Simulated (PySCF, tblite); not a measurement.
**CH10GeOSi2: geometry, infrared bands and NMR shifts**

Aim: predict the infrared bands and NMR shifts of CH10GeOSi2 (`[SiH3]O[SiH2][CH2][GeH3]`).

Computed with tblite 0.8.0 and PySCF 2.14.0, with density-fitted response routines of our own, on a single molecule in the gas phase. Atoms are numbered from 0 throughout.

### Step 1. The starting structure

15 atoms, charge 0, multiplicity 1; geometry from: force field or distance geometry start.

Bonds of the start (Å): Si0–O1 1.74, O1–Si2 1.72, Si2–C3 1.88, C3–Ge4 1.93, Si0–H5 1.47, Si0–H6 1.47, Si0–H7 1.47, Si2–H8 1.47, Si2–H9 1.47, C3–H10 1.10, C3–H11 1.12, Ge4–H12 1.55, Ge4–H13 1.56, Ge4–H14 1.56.

### Step 2. Relaxing the molecule with GFN2-xTB

The job: settings as JSON, then the geometry in Å.

```
{"job": {"kind": "relax", "xc": "GFN2-xTB", "basis": "xTB"}, "charge": 0, "multiplicity": 1}
Si     2.738100    -0.413400    -0.091200
O      1.252800     0.473300    -0.234400
Si     0.214300    -0.194400     0.969000
C     -1.455800     0.662500     0.845800
Ge    -2.236500     0.325600    -0.889100
H      3.300400    -0.243000     1.251300
H      2.499800    -1.834500    -0.371500
H      3.694900     0.111900    -1.072600
H      0.764400     0.030700     2.311300
H      0.010100    -1.634300     0.744700
H     -1.327800     1.744600     1.001600
H     -2.131300     0.248600     1.640500
H     -2.416400    -1.197200    -1.093600
H     -1.292500     0.892500    -1.995200
H     -3.619100     1.035100    -0.981200
```

Run with:

```
$ OMP_NUM_THREADS=1 python probes_run.py task.json out
```

The driver reads the jobs from task.json and runs them one after another.

The log of the run:

```text
step      E/eV     max force
  0    -455.98701    3.179
  1    -456.19178    2.136
  2    -456.33202    1.126
  3    -456.37414    0.818
  4    -456.43288    0.443
  5    -456.44395    0.390
  6    -456.48696    0.422
  7    -456.49877    0.357
  8    -456.51792    0.359
  9    -456.53126    0.348
 10    -456.55081    0.433
 11    -456.56976    0.487
 12    -456.59171    0.399
 13    -456.61629    0.311
 14    -456.63538    0.268
 15    -456.64530    0.227
 16    -456.65403    0.193
 17    -456.66112    0.225
 18    -456.66886    0.224
 19    -456.67918    0.247
 20    -456.68993    0.281
 21    -456.69867    0.263
 22    -456.70503    0.186
 23    -456.70903    0.176
 24    -456.71226    0.151
 25    -456.71611    0.153
 26    -456.72179    0.155
 27    -456.72448    0.155
 28    -456.72701    0.130
 29    -456.72912    0.106
 30    -456.73135    0.155
 31    -456.73323    0.147
 32    -456.73476    0.092
 33    -456.73575    0.066
 34    -456.73643    0.063
 35    -456.73721    0.077
 36    -456.73834    0.083
 37    -456.73975    0.086
 38    -456.74105    0.094
 39    -456.74196    0.078
 40    -456.74272    0.073
 41    -456.74369    0.074
 42    -456.74499    0.080
 43    -456.74620    0.081
 44    -456.74715    0.059
 45    -456.74778    0.057
 46    -456.74839    0.056
 47    -456.74899    0.064
 48    -456.74963    0.081
 49    -456.75041    0.101
 50    -456.75134    0.086
 51    -456.75207    0.064
 52    -456.75252    0.051
 53    -456.75284    0.052
 54    -456.75324    0.054
 55    -456.75393    0.101
 56    -456.75500    0.135
 57    -456.75622    0.119
 58    -456.75726    0.069
 59    -456.75808    0.062
 60    -456.75868    0.070
 61    -456.75919    0.064
 62    -456.75966    0.044
 63    -456.76011    0.051
 64    -456.76062    0.071
 65    -456.76118    0.072
 66    -456.76159    0.039
 67    -456.76182    0.037
 68    -456.76207    0.052
 69    -456.76250    0.097
 70    -456.76340    0.143
 71    -456.76415    0.145
 72    -456.76600    0.091
 73    -456.76700    0.089
 74    -456.76836    0.109
 75    -456.76928    0.104
 76    -456.77170    0.157
 77    -456.77468    0.171
 78    -456.77377    0.262
 79    -456.77729    0.142
 80    -456.77848    0.106
 81    -456.77936    0.085
 82    -456.78070    0.118
 83    -456.78291    0.162
 84    -456.78676    0.177
 85    -456.78984    0.145
 86    -456.79207    0.089
 87    -456.79256    0.196
 88    -456.79360    0.074
 89    -456.79421    0.056
 90    -456.79507    0.071
 91    -456.79586    0.095
 92    -456.79653    0.063
 93    -456.79699    0.041
 94    -456.79731    0.042
 95    -456.79748    0.030
 96    -456.79757    0.024
 97    -456.79763    0.033
 98    -456.79770    0.034
 99    -456.79777    0.024
100    -456.79781    0.018
101    -456.79784    0.016
102    -456.79786    0.016
103    -456.79789    0.019
104    -456.79794    0.022
105    -456.79799    0.024
106    -456.79805    0.018
107    -456.79809    0.014
108    -456.79814    0.019
109    -456.79820    0.026
110    -456.79831    0.034
111    -456.79852    0.041
112    -456.79894    0.062
113    -456.79967    0.100
114    -456.80065    0.123
115    -456.80187    0.070
116    -456.80243    0.050
117    -456.80257    0.069
118    -456.80298    0.045
119    -456.80331    0.039
120    -456.80373    0.033
121    -456.80411    0.043
122    -456.80437    0.045
123    -456.80454    0.037
124    -456.80469    0.025
125    -456.80482    0.029
126    -456.80489    0.025
127    -456.80494    0.019
128    -456.80499    0.020
129    -456.80507    0.024
130    -456.80517    0.026
131    -456.80524    0.017
132    -456.80527    0.012
133    -456.80529    0.012
134    -456.80531    0.013
135    -456.80536    0.017
136    -456.80542    0.021
137    -456.80548    0.024
138    -456.80554    0.021
139    -456.80560    0.020
140    -456.80566    0.023
141    -456.80574    0.026
142    -456.80585    0.029
143    -456.80601    0.040
144    -456.80627    0.058
145    -456.80668    0.063
146    -456.80724    0.072
147    -456.80790    0.082
148    -456.80852    0.062
149    -456.80887    0.052
150    -456.80883    0.094
151    -456.80935    0.040
152    -456.80953    0.026
153    -456.80998    0.034
154    -456.81018    0.038
155    -456.81041    0.033
156    -456.81055    0.024
157    -456.81062    0.018
158    -456.81066    0.016
159    -456.81069    0.014
160    -456.81072    0.014
161    -456.81076    0.016
162    -456.81084    0.019
163    -456.81093    0.023
164    -456.81100    0.024
165    -456.81108    0.020
166    -456.81117    0.021
167    -456.81125    0.020
168    -456.81132    0.018
169    -456.81139    0.017
170    -456.81147    0.022
171    -456.81160    0.029
172    -456.81179    0.037
173    -456.81208    0.037
174    -456.81243    0.038
175    -456.81272    0.040
176    -456.81290    0.030
177    -456.81299    0.018
178    -456.81304    0.016
179    -456.81309    0.018
180    -456.81316    0.025
181    -456.81323    0.022
182    -456.81328    0.024
183    -456.81332    0.019
184    -456.81334    0.010
```

Relaxation path: (not every step is listed)

```
step  energy from step 0 (eV)  largest force (eV/Å)
   0                   0.0000                3.1793
   1                  -0.2048                2.1359
   2                  -0.3450                1.1256
   3                  -0.3871                0.8178
   4                  -0.4459                0.4430
   5                  -0.4569                0.3902
   6                  -0.5000                0.4216
   7                  -0.5118                0.3570
   8                  -0.5309                0.3588
  25                  -0.7291                0.1527
  42                  -0.7580                0.0802
  59                  -0.7711                0.0619
  76                  -0.7847                0.1574
  93                  -0.8100                0.0410
 110                  -0.8113                0.0339
 127                  -0.8179                0.0191
 144                  -0.8193                0.0575
 161                  -0.8238                0.0160
 178                  -0.8260                0.0161
 179                  -0.8261                0.0180
 180                  -0.8261                0.0246
 181                  -0.8262                0.0217
 182                  -0.8263                0.0241
 183                  -0.8263                0.0191
 184                  -0.8263                0.0100
```

Close pairs (by a distance rule), those that changed most:

```
   bond  before (Å)  after (Å)  change (Å)
 Si0–O1       1.736      1.621      -0.115
 O1–Si2       1.724      1.618      -0.106
Ge4–H13       1.561      1.495      -0.066
Ge4–H14       1.557      1.505      -0.052
Ge4–H12       1.547      1.498      -0.049
 C3–H11       1.122      1.090      -0.032
 C3–Ge4       1.932      1.961      +0.029
 Si2–C3       1.881      1.898      +0.017
```

The end geometry stands in the next job.

### Step 3. Vibrational analysis with GFN2-xTB

The job: settings as JSON, then the geometry in Å.

```
{"job": {"kind": "ir", "xc": "GFN2-xTB", "basis": "xTB"}, "charge": 0, "multiplicity": 1}
Si     2.406427    -0.168179    -0.343532
O      1.412397    -0.460512     0.902559
Si    -0.030432    -0.522547     1.632427
C     -1.249165     0.674340     0.804831
Ge    -1.710780     0.192707    -1.039289
H      3.735787    -0.371026     0.224098
H      2.089838    -1.118608    -1.409819
H      2.193981     1.211989    -0.785562
H      0.240053    -0.107882     3.009887
H     -0.495966    -1.906273     1.532310
H     -0.834818     1.682624     0.809074
H     -2.168029     0.708743     1.389699
H     -2.344863    -1.161821    -1.118209
H     -0.536565     0.193304    -1.963990
H     -2.712276     1.161129    -1.608845
```

The log of the run:

```text
mode    cm-1     km/mol
  1      40.8      0.61
  2      60.9      0.88
  3      69.0      1.69
  4      93.8      1.23
  5     114.6      0.55
  6     131.2      0.37
  7     235.8     10.30
  8     444.4     32.99
  9     462.9     21.29
 10     479.5     31.97
 11     560.6     30.18
 12     591.0      5.81
 13     602.4    104.53
 14     617.6     22.67
 15     624.2     65.34
 16     683.2     93.52
 17     748.6    234.48
 18     755.3    370.58
 19     767.4    156.69
 20     779.6    435.34
 21     783.6    367.69
 22     814.0    430.97
 23     828.1    143.02
 24     866.5     91.89
 25     869.3    111.79
 26    1005.7      0.65
 27    1094.3    560.53
 28    1108.4    104.10
 29    1431.5      0.70
 30    1943.1    239.61
 31    2030.3    430.51
 32    2065.7    472.20
 33    2229.7    202.29
 34    2240.5    420.71
 35    2252.9    446.03
 36    2256.7    172.41
 37    2287.2    242.22
 38    2964.3     44.62
 39    2974.0     22.53
```

The strongest bands and the atoms that carry them (share of the mass-weighted mode):

```
cm⁻¹  km/mol                                  atoms
 755   370.6  Si2 15 %, H13 14 %, C3 12 %, H12 12 %
 780   435.3                       H8 33 %, H9 31 %
 814   431.0  H12 19 %, H13 18 %, H14 16 %, C3 10 %
1094   560.5                                O1 75 %
2030   430.5           H12 53 %, H14 31 %, H13 15 %
2066   472.2                     H13 70 %, H12 27 %
2240   420.7              H9 48 %, H8 33 %, H7 12 %
2253   446.0                       H6 74 %, H7 11 %
```

### Step 4. Shielding tensors: PBE0/pcSseg-1

Same as in step 3 but for these lines:

```diff
@@ -1,2 +1,2 @@
-{"job": {"kind": "ir", "xc": "GFN2-xTB", "basis": "xTB"}, "charge": 0, "multiplicity": 1}
+{"job": {"kind": "nmr", "xc": "PBE0", "basis": "pcSseg-1"}, "charge": 0, "multiplicity": 1}
 Si     2.406427    -0.168179    -0.343532
```

Level: GIAO PBE0/pcSseg-1 NMR shielding, non-relativistic, gas phase.

The log of the run:

```text
coarse grid: 55320 points
cycle   1  E = -2774.3503461506  dE = -4.121e-01  |g| = 1.143e+00  |ddm| = 3.532e+00
cycle   2  E = -2774.1395293901  dE =  2.108e-01  |g| = 1.511e+00  |ddm| = 1.784e+00
cycle   3  E = -2774.4889990729  dE = -3.495e-01  |g| = 2.417e-01  |ddm| = 1.359e+00
cycle   4  E = -2774.4983205639  dE = -9.321e-03  |g| = 6.924e-02  |ddm| = 1.914e-01
cycle   5  E = -2774.4988636460  dE = -5.431e-04  |g| = 1.217e-02  |ddm| = 5.030e-02
cycle   6  E = -2774.4988983411  dE = -3.470e-05  |g| = 3.876e-03  |ddm| = 1.510e-02
cycle   7  E = -2774.4989015961  dE = -3.255e-06  |g| = 9.176e-04  |ddm| = 3.763e-03
final grid: 113032 points
cycle   8  E = -2774.4989697768  dE = -1.845e-08  |g| = 1.022e-03  |ddm| = 2.341e-03
cycle   9  E = -2774.4989696661  dE =  1.107e-07  |g| = 1.263e-03  |ddm| = 1.759e-03
cycle  10  E = -2774.4989699763  dE = -3.103e-07  |g| = 8.142e-05  |ddm| = 9.877e-04
cycle  11  E = -2774.4989699779  dE = -1.572e-09  |g| = 2.266e-05  |ddm| = 9.739e-05
cycle  12  E = -2774.4989699780  dE = -7.731e-11  |g| = 2.778e-06  |ddm| = 1.563e-05
converged SCF energy = -2774.4989699780

GIAO shielding tensors (ppm)
atom      isotropic    diamagn.    paramagn.     s11        s22        s33       span
  0 Si     391.235     879.737    -488.502    353.765    362.945    456.994    103.229
  1 O      325.609     400.269     -74.661    241.260    353.681    381.885    140.624
  2 Si     369.467     879.505    -510.038    326.913    369.599    411.889     84.976
  3 C      193.168     258.450     -65.281    180.340    194.972    204.193     23.853
  4 Ge    1569.286    2757.094   -1187.808   1495.400   1522.213   1690.245    194.845
  5 H       26.606      28.397      -1.791     22.815     24.756     32.247      9.432
  6 H       26.551      30.309      -3.758     23.188     25.480     30.984      7.797
  7 H       26.601      30.806      -4.205     23.190     25.747     30.868      7.678
  8 H       26.328      28.645      -2.317     22.143     24.870     31.971      9.828
  9 H       26.594      29.850      -3.256     23.150     25.108     31.524      8.374
 10 H       31.327      33.083      -1.756     26.799     28.292     38.890     12.091
 11 H       32.036      30.598       1.438     25.787     29.207     41.113     15.326
 12 H       28.102      30.243      -2.141     21.673     22.809     39.823     18.150
 13 H       27.990      31.462      -3.472     20.935     24.020     39.014     18.079
 14 H       27.856      29.408      -1.552     21.042     22.374     40.150     19.108
```

Wall time 67 s (1 thread of Intel Xeon at 2.50GHz, shared host); peak memory 0.88 GiB.

The references, computed at this level on geometries of the same kind, shield at (ppm): 1H TMS 31.72, 13C TMS 186.9, 29Si TMS 349.2, 17O H2O 336.1, 73Ge GeMe4 1331. Their shielding less the atom's gives the shift. The references are single molecules in the gas phase, so shifts against H2O, NH3, PH3, H3PO4 or CFCl3 are not on the usual liquid scales and can be off by tens of ppm. Atoms listed in one row are averaged.

```
        atoms                                 environment  σ (ppm)  δ (ppm)
           C3                 sp3 CH2 bonded to Ge and Si    193.2     -6.2
       H8, H9        hydrogen on a silicon bonded to C, O    26.46     5.26
   H5, H6, H7           hydrogen on a silicon bonded to O    26.59     5.13
H12, H13, H14         hydrogen on a germanium bonded to C    27.98     3.73
     H10, H11  hydrogen on an sp3 CH2 bonded to Ge and Si    31.68     0.04
          Si2                 silicon bonded to C, O, 2 H    369.5    -20.3
          Si0                    silicon bonded to O, 3 H    391.2    -42.1
           O1                       oxygen bonded to 2 Si    325.6     10.5
          Ge4                  germanium bonded to C, 3 H     1569     -238
```

The run also stored atomic charges by several schemes (e):

```
atoms  Mulliken    IAO  Hirshfeld  ESP fit
  Si0      0.72   0.88       0.39     0.57
   O1     -0.73  -0.89      -0.30    -0.45
  Si2      0.93   1.02       0.40     0.65
   C3     -0.82  -0.82      -0.24    -0.53
  Ge4      0.20   0.48       0.30     0.38
```

Mayer bond orders: Si0–O1 0.92, O1–Si2 0.93, Si2–C3 0.88, C3–Ge4 0.96.

### Step 5. Summary of results

| quantity | value |
| --- | --- |
| strongest single infrared mode (GFN2-xTB) | 1094 cm⁻¹, 561 km/mol |
| zero-point energy (GFN2-xTB) | 58.5 kcal/mol |
| 13C shifts against TMS (PBE0/pcSseg-1) | -6.2 ppm |
| 1H shifts against TMS (PBE0/pcSseg-1, means over atoms taken as alike) | 5.26, 5.13, 3.73, 0.04 ppm |
| 29Si shifts against TMS (PBE0/pcSseg-1) | -20.3, -42.1 ppm |
| 17O shifts against H2O (PBE0/pcSseg-1) | 10.5 ppm |
| 73Ge shifts against GeMe4 (PBE0/pcSseg-1) | -238 ppm |

What this shows: Relaxing lowered the energy by 0.826 eV in 184 steps; the close pair that moved most is Si0–O1, from 1.736 to 1.621 Å. No mode is imaginary among the 39: a minimum at this level. The strongest single mode, at 1094 cm⁻¹, moves mainly O1. Unscaled tight-binding wavenumbers are off by several per cent, some by more. Its intensities can rank the bands wrongly. At PBE0/pcSseg-1: The widest tensor belongs to Ge4: span 195 ppm, with a paramagnetic part of -1188 ppm. Spin-orbit coupling is left out, which matters for shieldings and couplings at and beside the heavy atoms.
